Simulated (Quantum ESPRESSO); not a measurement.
**CuF under changes of volume**

One of the cells (10.430 Å³/atom); the others are scaled copies at fixed shape and fractional positions:

```xyz
2
Lattice="2.4710 0.0000 0.0000 0.0000 2.4710 0.0000 0.0000 0.0000 3.4165" Properties=species:S:1:pos:R:3 pbc="T T T"
Cu    0.0000    0.0000    0.0000
F     1.2355    1.2355    1.7083
```

The cell was built by a generator and needn't be a form met in nature.

- Program: Quantum ESPRESSO 7.5
- Functional: PBE
- Potentials or basis: SSSP 1.3 efficiency PBE
- Cutoff: 748 eV
- Density cutoff: 5987 eV
- k mesh: 11 × 11 × 8
- Occupations: fermi-dirac, width 0.05 eV
- Spin: no spin polarisation

```csv
volume (Å³/atom),energy over the lowest point (meV/atom),pressure (GPa)
9.805,38.62,12.8
10.013,23.75,9.5
10.222,12.85,6.7
10.430,5.52,4.1
10.639,?,?
10.848,0.00,-0.3
11.056,1.19,-2.1
```

Task: What does the run at 10.639 Å³/atom give?

Result: Energy over the lowest point 1.34 meV/atom; pressure 1.8 GPa.

Worked out: A Birch-Murnaghan fit of order 3 (a polynomial in V^(-2/3)) to the other rows has its minimum at 10.85 Å³/atom with B0 = V·E''(V) = 101 GPa and B' = 5.0 at fixed shape and positions, which overstates the stiffness. It gives 1.34 meV/atom at 10.639 Å³/atom, against the run's 1.34, and -dE/dV = 2.1 GPa, against 1.8.

Energies are extrapolated to zero smearing.

Caveats: the run has no spin polarisation.

Cost: 7 timed runs behind this (PBE single point; inputs of 2 atoms) took 25 to 27 s of wall time each (median 27 s), on one thread of Arm Neoverse V1. Launch command: `OMP_NUM_THREADS=1 pw.x -in pw.in > pw.out`. The hosts were shared, so the times are rough.
